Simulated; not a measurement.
# CsMn: a trial structure relaxed, part 2 of 4

Aim: relax CsMn from this start, nickel arsenide type (P6_3/mmc, No. 194), and see where it ends.

DFT PBE, scalar-relativistic, plane waves, PAW. Earlier steps stand in the parts before.

**3. Rough relaxation on the coarse mesh**

input.yaml reads:

```yaml
crystal:
  lattice:
    - [4.4338844015, 0.0, 0.0]
    - [-2.2169422007, 3.8398565291, 0.0]
    - [0.0, 0.0, 6.3341211047]
  atoms:
    - { symbol: Cs, position: [0.0, 0.0, 0.0] }
    - { symbol: Cs, position: [0.0, 0.0, 0.5] }
    - { symbol: Mn, position: [0.3333333333, 0.6666666667, 0.25], spin: 4.33 }
    - { symbol: Mn, position: [0.6666666667, 0.3333333333, 0.75], spin: 4.33 }
basis:
  ecutwfc: 420
kpoints:
  mp_grid: { grid: [6, 6, 4] }
hamiltonian:
  xc: pbe
scf:
  occupations: { method: gaussian, width: 0.1 }
  lower_state_search: "off"
output:
  forces: true
  stress: true
  eigenvalues: true
  populations: true
magnetization:
  spin_polarized: true
relax:
  adjacent_minimum: "off"
  f_tol: 0.04
  max_steps: 70
  cell: { stress_tol: 0.4 }
```

The run is started by

```
> dft run input.yaml --threads 1 --pin off --max-ram 2560MiB --backend cpu --events-out ev --progress --plain --runs-dir out
```

Standard output:

```text
Warning: RAYON_NUM_THREADS=1 ignored (pool sized by the plan → 1); use --threads N
Engine: dft, x86_64-unknown-linux-gnu
Pseudopotentials: kind: paw
Pseudopotential: Cs, paw, valence charge 9, recommended cutoff 420 eV (normal), Cs.paw
Pseudopotential: Mn, paw, valence charge 15, recommended cutoff 420 eV (normal), Mn.paw
Functional definition: PBE
  parameter kappa = 0.804
  parameter beta = 0.06672455060314922
  exchange = pbe_x(kappa = kappa, mu = beta*pi^2/3)
  correlation = pbe_c(beta = beta)
Crystal: 4 atoms, lattice volume = 107.841 Å³
Basis set: ecut = 420 eV, 2115 PW (Γ), exchange–correlation on 60×60×90 points (8 copies of the dense FFT grid, shifted against one another)
Bands: 34, of which v1, the nominal top of the filled ones, is band 24 counted from 1 (23 counted from 0)
Symmetry: 24 space group operations
Space group: P63/mmc (ITA 194), of the structure as read, at distance tolerance 4.8e-5 Å
Magnetic group: BNS 194.263 (UNI 1493), of the structure as read, at distance tolerance 4.8e-5 Å
k-points: 21 of 144
Non-local potential: Cs, projectors of the file, l = 0: 3, l = 1: 2, l = 2: 2, l = 3: 2
Non-local potential: Mn, projectors of the file, l = 0: 3, l = 1: 2, l = 2: 3, l = 3: 1
PAW form: soft (Blöchl's): semilocal exchange-correlation on the pseudo side does not see the compensation charge
PAW one-centre angular grid: Cs, 194 points (default); XC on 64 Gauss nodes
PAW one-centre angular grid: Mn, 590 points (default); XC on 64 Gauss nodes
Initial density: superposition of atomic densities (chi_scale 0.1, normalization cell, long waves kept (reshape's long-wave potential 0.00 eV rms))
Starting moments: Σ|m| = 8.66 μB on 2 of 4 sites
Initial wavefunctions: pseudopotential atomic-orbital guess
Functional: x = pbe(κ = 0.804, μ = 0.2195149727645171), c = pbe(β = 0.06672455060314922)
iter 1 solved again at ethr=1.16e-3 eV; its pass at ethr=3.10e-3 eV (dr2=5.55e-1 eV) is discarded
SCF iter   1: F=—  HF=-19130.227245 eV  |F-HF|=—  |Δ(HF+E_count)|=         —  Δρ=2.26e-2 (↑9.02e-3 ↓2.26e-2)  dr2=5.36e-1  dr2_m=1.98e-1  M=7.915 μB ∫|m|=8.325 μB  β_m=0.30  ethr=1.16e-3  ⟨swp⟩=1.0  Hψ=7910  notcnv=0
Mixer restart at iter 1: flushing history
preconditioner: auto → Kerker (q_TF=auto, 2.384 Å⁻¹)  [metal: Δε(μ)=0.014 eV  Ē_g=7.346 eV  σ=0.100 eV  W_gap=0.08  n_scr=22 (ndim 8)  ℏωp=18.9 eV  f_vac=0.000  D(μ)=5.57/eV (n_scr^D=54)]
spin=Collinear: Kerker preconditioning applied to the charge; magnetization (m = ρ↑ − ρ↓) channel mixes plain (no charge-response kernel on spin).
spin-set hold released at iteration 1 (the charge has settled, or the pull on large starting moments outlasts its swing): the magnetisation degrees of freedom join the quasi-Newton model from the next iteration; the mixer history was flushed
SCF iter   2: F=—  HF=-19130.255926 eV  |F-HF|=—  |Δ(HF+E_count)|=   2.87e-2  Δρ=1.19e-2 (↑1.02e-2 ↓1.19e-2)  dr2=1.46e-1  dr2_m=9.75e-2  M=7.929 μB ∫|m|=8.408 μB  β_m=0.48  ethr=1.12e-3  ⟨swp⟩=2.3  Hψ=2057  notcnv=0
SCF iter   3: F=—  HF=-19130.310743 eV  |F-HF|=—  |Δ(HF+E_count)|=   5.48e-2  Δρ=9.64e-3 (↑3.04e-3 ↓9.64e-3)  dr2=1.85e-1  dr2_m=1.59e-2  M=7.904 μB ∫|m|=8.427 μB  β_m=0.46  ethr=3.05e-4  ⟨swp⟩=2.7  Hψ=2954  notcnv=0  defer=33
SCF iter   4: F=—  HF=-19130.297107 eV  |F-HF|=—  |Δ(HF+E_count)|=   1.36e-2  Δρ=1.25e-3 (↑1.06e-3 ↓1.25e-3)  dr2=3.32e-3  dr2_m=5.89e-4  M=7.911 μB ∫|m|=8.521 μB  β_m=0.73  ethr=3.05e-4  ⟨swp⟩=2.0  Hψ=2133  notcnv=0  defer=42
SCF iter   5: F=—  HF=-19130.298326 eV  |F-HF|=—  |Δ(HF+E_count)|=   1.22e-3  Δρ=7.52e-4 (↑3.36e-4 ↓7.52e-4)  dr2=8.73e-4  dr2_m=1.01e-4  M=7.915 μB ∫|m|=8.550 μB  β_m=0.86  ethr=6.92e-6  ⟨swp⟩=2.0  Hψ=2483  notcnv=0  defer=47
SCF iter   6: F=—  HF=-19130.298429 eV  |F-HF|=—  |Δ(HF+E_count)|=   1.03e-4  Δρ=1.28e-4 (↑1.19e-4 ↓1.28e-4)  dr2=5.91e-5  dr2_m=3.23e-6  M=7.914 μB ∫|m|=8.556 μB  β_m=0.92  ethr=1.82e-6  ⟨swp⟩=2.0  Hψ=1695  notcnv=0  defer=47
SCF iter   7: F=—  HF=-19130.298460 eV  |F-HF|=—  |Δ(HF+E_count)|=   3.01e-5  Δρ=1.14e-4 (↑1.09e-4 ↓1.14e-4)  dr2=4.63e-5  dr2_m=3.08e-7  M=7.913 μB ∫|m|=8.558 μB  β_m=0.96  ethr=1.23e-7  ⟨swp⟩=2.5  Hψ=2159  notcnv=0  defer=47
SCF iter   8: F=—  HF=-19130.298456 eV  |F-HF|=—  |Δ(HF+E_count)|=   3.26e-6  Δρ=1.63e-5 (↑7.03e-6 ↓1.63e-5)  dr2=4.18e-7  dr2_m=4.09e-8  M=7.914 μB ∫|m|=8.560 μB  β_m=0.96  ethr=9.65e-8  ⟨swp⟩=2.0  Hψ=1632  notcnv=0  defer=47
SCF iter   9: F=—  HF=-19130.298457 eV  |F-HF|=—  |Δ(HF+E_count)|=   2.13e-7  Δρ=8.69e-6 (↑8.69e-6 ↓8.36e-6)  dr2=2.96e-7  dr2_m=3.23e-9  M=7.914 μB ∫|m|=8.560 μB  β_m=0.98  ethr=2.08e-10  ⟨swp⟩=7.9  Hψ=6519  notcnv=0
iter 10 did not close the SCF: its close was put off until two iterations running show no level that it waits for move by more than its bar (scf_convergence_deferred on its scf_iter line)
SCF iter  10: F=-19130.298457 eV  HF=-19130.298457 eV  |F-HF|=1.05e-9  |Δ(HF+E_count)|=   1.28e-8  Δρ=1.75e-6 (↑4.74e-7 ↓1.75e-6)  dr2=4.71e-9  dr2_m=5.76e-10  M=7.914 μB ∫|m|=8.559 μB  β_m=0.99  ethr=2.08e-10  ⟨swp⟩=2.9  Hψ=4386  notcnv=0
SCF iter  11: F=-19130.298457 eV  HF=-19130.298457 eV  |F-HF|=7.06e-10  |Δ(HF+E_count)|=   1.44e-9  Δρ=5.81e-7 (↑3.80e-7 ↓5.81e-7)  dr2=1.19e-9  dr2_m=2.26e-11  M=7.914 μB ∫|m|=8.559 μB  ethr=9.80e-12  ⟨swp⟩=1.5  Hψ=3406  notcnv=0
SCF 1 converged in 11 iterations: F = -19130.298457 eV  dr2 = 1.19e-9
relax step   1: F+E_penalty+E_count = -19130.29845656 eV  Δ(F+E_penalty+E_count) = +0.000e0 eV  max|allowed force component| = 1.619e-16 eV/Å  Δτ_max = 0.0000 Å  P = +12.672 GPa  Ω = 107.841 Å³  (11 SCF iters, dr2 threshold 1.00e-7 eV, accepted)
[... from here on, the SCF cycles and remarks between the steps are left out ...]
relax step   2: F+E_penalty+E_count = -19131.21073786 eV  Δ(F+E_penalty+E_count) = -9.123e-1 eV  max|allowed force component| = 1.434e-16 eV/Å  Δτ_max = 0.0000 Å  P = +9.073 GPa  Ω = 121.131 Å³  energy of the carried Pulay correction = -1.357e-3 eV  (9 SCF iters, dr2 threshold 4.00e-7 eV, accepted)
relax step   3: F+E_penalty+E_count = -19131.99785471 eV  Δ(F+E_penalty+E_count) = -7.871e-1 eV  max|allowed force component| = 1.064e-16 eV/Å  Δτ_max = 0.0000 Å  P = +6.112 GPa  Ω = 137.742 Å³  energy of the carried Pulay correction = -2.845e-3 eV  (9 SCF iters, dr2 threshold 4.00e-7 eV, accepted)
relax step   4: F+E_penalty+E_count = -19132.51511036 eV  Δ(F+E_penalty+E_count) = -5.173e-1 eV  max|allowed force component| = 4.626e-17 eV/Å  Δτ_max = 0.0000 Å  P = +3.203 GPa  Ω = 155.604 Å³  energy of the carried Pulay correction = -4.240e-3 eV  (9 SCF iters, dr2 threshold 4.00e-7 eV, accepted)
relax step   5: F+E_penalty+E_count = -19132.72052357 eV  Δ(F+E_penalty+E_count) = -2.054e-1 eV  max|allowed force component| = 1.203e-16 eV/Å  Δτ_max = 0.0000 Å  P = +0.595 GPa  Ω = 172.528 Å³  energy of the carried Pulay correction = -5.406e-3 eV  (8 SCF iters, dr2 threshold 4.00e-7 eV, accepted)
relax step   6: F+E_penalty+E_count = -19132.72980593 eV  Δ(F+E_penalty+E_count) = -9.282e-3 eV  max|allowed force component| = 5.551e-17 eV/Å  Δτ_max = 0.0000 Å  P = -0.135 GPa  Ω = 176.929 Å³  energy of the carried Pulay correction = -5.691e-3 eV  (8 SCF iters, dr2 threshold 4.00e-7 eV, accepted)
relax step   7: F+E_penalty+E_count = -19132.98863528 eV  Δ(F+E_penalty+E_count) = -2.588e-1 eV  max|allowed force component| = 7.401e-17 eV/Å  Δτ_max = 0.0000 Å  P = +2.172 GPa  Ω = 176.929 Å³  stress off target by 2.96e0 GPa  SCF on the basis re-selected at this cell (its energy is not comparable with the rows above)  (11 SCF iters)
relax step   8: F+E_penalty+E_count = -19133.14749388 eV  Δ(F+E_penalty+E_count) = -1.589e-1 eV  max|allowed force component| = 5.089e-17 eV/Å  Δτ_max = 0.0000 Å  P = +1.526 GPa  Ω = 188.804 Å³  energy of the carried Pulay correction = -1.177e-3 eV  (8 SCF iters, dr2 threshold 4.00e-7 eV, accepted)
relax step   9: F+E_penalty+E_count = -19133.26586996 eV  Δ(F+E_penalty+E_count) = -1.184e-1 eV  max|allowed force component| = 1.214e-17 eV/Å  Δτ_max = 0.0000 Å  P = +0.982 GPa  Ω = 201.360 Å³  energy of the carried Pulay correction = -3.146e-3 eV  (8 SCF iters, dr2 threshold 4.00e-7 eV, accepted)
relax step  10: F+E_penalty+E_count = -19133.34273300 eV  Δ(F+E_penalty+E_count) = -7.686e-2 eV  max|allowed force component| = 2.776e-17 eV/Å  Δτ_max = 0.0000 Å  P = +0.536 GPa  Ω = 213.141 Å³  energy of the carried Pulay correction = -4.957e-3 eV  (10 SCF iters, dr2 threshold 4.00e-7 eV, accepted)
relax step  11: F+E_penalty+E_count = -19133.38544961 eV  Δ(F+E_penalty+E_count) = -4.272e-2 eV  max|allowed force component| = 4.626e-18 eV/Å  Δτ_max = 0.0000 Å  P = +0.282 GPa  Ω = 218.072 Å³  energy of the carried Pulay correction = -5.665e-3 eV  (8 SCF iters, dr2 threshold 4.00e-7 eV, accepted)
relax step  12: F+E_penalty+E_count = -19133.40660532 eV  Δ(F+E_penalty+E_count) = -2.116e-2 eV  max|allowed force component| = 2.602e-18 eV/Å  Δτ_max = 0.0000 Å  P = +0.014 GPa  Ω = 220.627 Å³  energy of the carried Pulay correction = -6.020e-3 eV  (8 SCF iters, dr2 threshold 4.00e-7 eV, accepted)
relax step  13: F+E_penalty+E_count = -19133.40869627 eV  Δ(F+E_penalty+E_count) = -2.091e-3 eV  max|allowed force component| = 4.337e-18 eV/Å  Δτ_max = 0.0000 Å  P = -0.096 GPa  Ω = 220.203 Å³  energy of the carried Pulay correction = -5.961e-3 eV  (9 SCF iters, accepted)
relax step  14: F+E_penalty+E_count = -19133.47056940 eV  Δ(F+E_penalty+E_count) = -6.187e-2 eV  max|allowed force component| = 4.481e-18 eV/Å  Δτ_max = 0.0000 Å  P = +0.316 GPa  Ω = 220.203 Å³  stress off target by 9.28e-1 GPa  SCF on the basis re-selected at this cell (its energy is not comparable with the rows above)  (10 SCF iters)
relax step  15: F+E_penalty+E_count = -19133.50960795 eV  Δ(F+E_penalty+E_count) = -3.904e-2 eV  max|allowed force component| = 1.735e-18 eV/Å  Δτ_max = 0.0000 Å  P = +0.182 GPa  Ω = 223.896 Å³  energy of the carried Pulay correction = -2.249e-4 eV  (8 SCF iters, dr2 threshold 4.00e-7 eV, accepted)
relax step  16: F+E_penalty+E_count = -19133.54230388 eV  Δ(F+E_penalty+E_count) = -3.270e-2 eV  max|allowed force component| = 2.313e-18 eV/Å  Δτ_max = 0.0000 Å  P = +0.083 GPa  Ω = 225.655 Å³  energy of the carried Pulay correction = -3.303e-4 eV  (8 SCF iters, dr2 threshold 4.00e-7 eV, accepted)
relax step  17: F+E_penalty+E_count = -19133.57354934 eV  Δ(F+E_penalty+E_count) = -3.125e-2 eV  max|allowed force component| = 5.204e-18 eV/Å  Δτ_max = 0.0000 Å  P = +0.008 GPa  Ω = 224.835 Å³  energy of the carried Pulay correction = -2.399e-4 eV  (8 SCF iters, dr2 threshold 4.00e-7 eV, accepted)
relax step  18: F+E_penalty+E_count = -19133.60447142 eV  Δ(F+E_penalty+E_count) = -3.092e-2 eV  max|allowed force component| = 7.806e-18 eV/Å  Δτ_max = 0.0000 Å  P = -0.053 GPa  Ω = 220.734 Å³  energy of the carried Pulay correction = +7.603e-5 eV  (7 SCF iters, dr2 threshold 4.00e-7 eV, accepted)
relax step  19: F+E_penalty+E_count = -19133.63476935 eV  Δ(F+E_penalty+E_count) = -3.030e-2 eV  max|allowed force component| = 1.330e-17 eV/Å  Δτ_max = 0.0000 Å  P = -0.099 GPa  Ω = 212.631 Å³  energy of the carried Pulay correction = +5.601e-4 eV  (10 SCF iters, accepted)
relax step  20: F+E_penalty+E_count = -19133.66253745 eV  Δ(F+E_penalty+E_count) = -2.777e-2 eV  max|allowed force component| = 1.503e-17 eV/Å  Δτ_max = 0.0000 Å  P = -0.147 GPa  Ω = 200.921 Å³  energy of the carried Pulay correction = +1.040e-3 eV  (11 SCF iters, accepted)
relax step  21: F+E_penalty+E_count = -19133.68287726 eV  Δ(F+E_penalty+E_count) = -2.034e-2 eV  max|allowed force component| = 1.446e-17 eV/Å  Δτ_max = 0.0000 Å  P = +0.038 GPa  Ω = 200.921 Å³  stress off target by 4.87e-1 GPa  SCF on the basis re-selected at this cell (its energy is not comparable with the rows above)  (9 SCF iters)
relax step  22: F+E_penalty+E_count = -19133.71807570 eV  Δ(F+E_penalty+E_count) = -3.520e-2 eV  max|allowed force component| = 1.850e-17 eV/Å  Δτ_max = 0.0000 Å  P = +0.071 GPa  Ω = 189.134 Å³  energy of the carried Pulay correction = +8.932e-4 eV  (8 SCF iters, dr2 threshold 4.00e-7 eV, accepted)
relax step  23: F+E_penalty+E_count = -19133.74662779 eV  Δ(F+E_penalty+E_count) = -2.855e-2 eV  max|allowed force component| = 4.684e-17 eV/Å  Δτ_max = 0.0000 Å  P = +0.096 GPa  Ω = 178.587 Å³  energy of the carried Pulay correction = +1.740e-3 eV  (8 SCF iters, dr2 threshold 4.00e-7 eV, accepted)
relax step  24: F+E_penalty+E_count = -19133.76724866 eV  Δ(F+E_penalty+E_count) = -2.062e-2 eV  max|allowed force component| = 2.197e-17 eV/Å  Δτ_max = 0.0000 Å  P = +0.120 GPa  Ω = 169.287 Å³  energy of the carried Pulay correction = +2.527e-3 eV  (10 SCF iters, dr2 threshold 4.00e-7 eV, accepted)
relax step  25: F+E_penalty+E_count = -19133.77342457 eV  Δ(F+E_penalty+E_count) = -6.176e-3 eV  max|allowed force component| = 8.327e-17 eV/Å  Δτ_max = 0.0000 Å  P = +0.105 GPa  Ω = 161.293 Å³  energy of the carried Pulay correction = +3.237e-3 eV  (10 SCF iters, dr2 threshold 4.00e-7 eV, accepted)
relax step  26: F+E_penalty+E_count = -19133.77130701 eV  Δ(F+E_penalty+E_count) = +2.118e-3 eV  max|allowed force component| = 6.361e-17 eV/Å  Δτ_max = 0.0000 Å  P = +0.120 GPa  Ω = 161.293 Å³  stress off target by 1.32e-1 GPa  SCF on the basis re-selected at this cell (its energy is not comparable with the rows above)  (8 SCF iters)
basis re-selected at this cell: Δ(F+E_penalty+E_count) = +2.118e-3 eV, ΔP = +0.016 GPa vs the last step (what re-selecting the basis moved, of the pressure what is left beyond the Pulay correction that the steps carried, after the strain that the cell walked since its last selection, with what the two solves' SCF thresholds leave and, on support functions, any second-order correction that the steps lacked; it is no measure of the basis error at this ecutwfc). The dense FFT grid was sized anew with the basis: this SCF ran on 27×27×90 points, the steps before it on 32×32×80, so part of this shift can come from that change (see relax.cell in the input reference). This SCF's stress stands 1.32e-1 GPa from its target on what of the cell is left free (relax.cell.stress_tol is 4.00e-1 GPa) and its largest allowed force component is 6.36e-17 eV/Å (relax.f_tol is 4.00e-2 eV/Å): within both
SCF converged after 8 iterations
Magnetization: 8.5625 μB (28.2813 up, 19.7187 down)
Absolute magnetization: 9.5705 μB (∫|ρ↑−ρ↓|, with the PAW one-centre terms)
Spin contamination: 0.5578 ħ² per cell (⟨S²⟩ above its minimum at these occupations)
Per-site moments (μB) at R_I (Å): [(-0.09113409985489802, 1.581939435449836), (-0.0911340998548991, 1.5819394354498357), (4.518808375464099, 1.581939435449836), (4.5188083754641, 1.5819394354498357)]
Free energy (F): -19133.771307 eV
Harris-Foulkes:  -19133.771307 eV  (|F-HF|=2.55e-11)
Internal energy: -19133.741531 eV  (E = F + TS)
E sigma→0 (E₀):  -19133.756419 eV
Entropy (-TS):   -0.029776 eV (-7.444 meV/atom)
Fermi energy:    6.779643 eV
--- Per-component energies (eV) ---
  E_band       = -832.363315
  E_kinetic    = 877.849281
  E_local      = -6289.864975  (includes V_loc(G=0)·N_el)
  E_nonlocal   = 568.625882
  E_hartree    = 2601.609080
  E_xc         = -565.712424
  E_vxc        = -530.214591  (∫ρ·V_xc dr)
  E_paw        = -12748.326565  (= ΣΔE_a)
  E_vpaw       = -661.977285  (= ΣTr[D̂ρ^β])
  E_aug_tail   = -0.000022  (compensation charges beyond the density's cutoff)
  E_ewald      = -3577.921787
  E_smearing   = -0.029776  (= −TS)
  E_closure    = -0.000000  (closes the sum)
  Σ components = -19133.771307   (vs F -19133.771307, Δ=0.00e0)
--- Forces (eV/Å), atoms counted from 1 ---
  atom   1  Cs     0.00000000     0.00000000     0.00000000
  atom   2  Cs    -0.00000000     0.00000000     0.00000000
  atom   3  Mn     0.00000000     0.00000000     0.00000000
  atom   4  Mn    -0.00000000    -0.00000000     0.00000000
  max |Σ_I F_I| component: 9.25e-18 eV/Å
--- Stress (GPa, compression-positive) ---
        0.114393      -0.000000       0.000000
       -0.000000       0.114393       0.000000
        0.000000       0.000000       0.132008
  P = ⅓ Tr σ = 0.1203 GPa (1.203 kbar)
--- Band table (eV; the first three rows and the last of 42) ---
  k-point 0 ↑: bands = ["-75.2041", "-75.2041", "-43.9650", "-43.9650", "-43.9650", "-43.9650", "-43.9321", "-43.9321", "-16.7984", "-16.7975", "-3.6802", "-3.5952", "-2.7018", "-2.7018", "-2.7015", "-2.7015", "2.5341", "3.1336", "3.5304", "3.6421", "3.6421", "3.6487", "3.6487", "3.7810", "3.7810", "3.7938", "3.7938", "3.9208", "5.7098", "7.4560", "8.2618", "8.5110", "10.3764", "10.3764"]
[... 3 lines left out ...]
--- Relaxed structure (22 steps of the walk, 22 accepted, 4 SCFs on fresh bases) ---
  F+E_penalty+E_count = -19133.77130701 eV   max|allowed force component| = 6.361e-17 eV/Å   (the final SCF, on the basis selected at the relaxed cell)
  cell:  # Å, volume = 161.2930 Å³
    - [3.86331134097353, -2.51527470878402e-11, 0.0]
    - [-1.931655670464982, 3.345725764024179, 0.0]
    - [0.0, 0.0, 12.478591468737106]
  atoms:
    - { symbol: Cs, position: [-2.2258728659145275e-34, -9.587167681257207e-35, 2.6723705423441924e-36] }
    - { symbol: Cs, position: [-1.5168526619625157e-34, -8.437752482381139e-35, 0.49999999999999994] }
    - { symbol: Mn, position: [0.3333333333333333, 0.6666666666666665, 0.24999999999999997] }
    - { symbol: Mn, position: [0.6666666666666667, 0.33333333333333326, 0.7499999999999999] }
--- Löwdin populations: 4 sites ---
  site symbol       q [e]    m [muB]
     0     Cs      8.6759    -0.1327
     1     Cs      8.6759    -0.1327
     2     Mn     14.8887     4.6206
     3     Mn     14.8887     4.6206
  spilling = 0.018143 (of n_electrons = 48.000000)
```

Wall time 6 min (1 thread of Intel Xeon 6975P-C (Granite Rapids), shared host); peak memory 0.66 GiB.

Step by step:

```csv
step,E - E(step 1) (eV/cell),largest force component (eV/Å),pressure (GPa),volume (Å³)
1,0.0000,0.0000,12.67,107.84
2,-0.9123,0.0000,9.07,121.13
3,-1.6994,0.0000,6.11,137.74
4,-2.2167,0.0000,3.20,155.60
5,-2.4221,0.0000,0.59,172.53
6,-2.4313,0.0000,-0.13,176.93
7,-2.6902,0.0000,2.17,176.93
8,-2.8490,0.0000,1.53,188.80
9,-2.9674,0.0000,0.98,201.36
10,-3.0443,0.0000,0.54,213.14
11,-3.0870,0.0000,0.28,218.07
12,-3.1081,0.0000,0.01,220.63
13,-3.1102,0.0000,-0.10,220.20
14,-3.1721,0.0000,0.32,220.20
15,-3.2112,0.0000,0.18,223.90
16,-3.2438,0.0000,0.08,225.65
17,-3.2751,0.0000,0.01,224.84
18,-3.3060,0.0000,-0.05,220.73
19,-3.3363,0.0000,-0.10,212.63
20,-3.3641,0.0000,-0.15,200.92
21,-3.3844,0.0000,0.04,200.92
22,-3.4196,0.0000,0.07,189.13
23,-3.4482,0.0000,0.10,178.59
24,-3.4688,0.0000,0.12,169.29
25,-3.4750,0.0000,0.10,161.29
26,-3.4728,0.0000,0.12,161.29
```

Step 1 is the start. Steps 7, 14, 21, 26 each repeat the geometry before them on a plane-wave basis chosen anew, so the energy can jump there without any move.

|  | before | after | change |
| --- | --- | --- | --- |
| a (Å) | 4.434 | 3.863 | -12.9 % |
| b (Å) | 4.434 | 3.863 | -12.9 % |
| c (Å) | 6.334 | 12.479 | +97.0 % |
| volume (Å³/atom) | 26.96 | 40.32 | +49.6 % |
| shortest distance (Å) | 3.010 | 3.835 | +27.4 % |
| space group (0.01 Å) | P6_3/mmc | P6_3/mmc | same |

The run keeps the 24 symmetry operations of the start, so it could not have lowered the symmetry.

Per atom:

```
atom  moment in the atom's sphere (μB)  Löwdin electrons
 Cs1                             -0.09              8.68
 Cs2                             -0.09              8.68
 Mn3                              4.52             14.89
 Mn4                              4.52             14.89
```

The Löwdin counts miss 0.87 of the 48 electrons, which the atomic orbitals do not span, so they are no charges.

(Continued in part 3 of 4.)
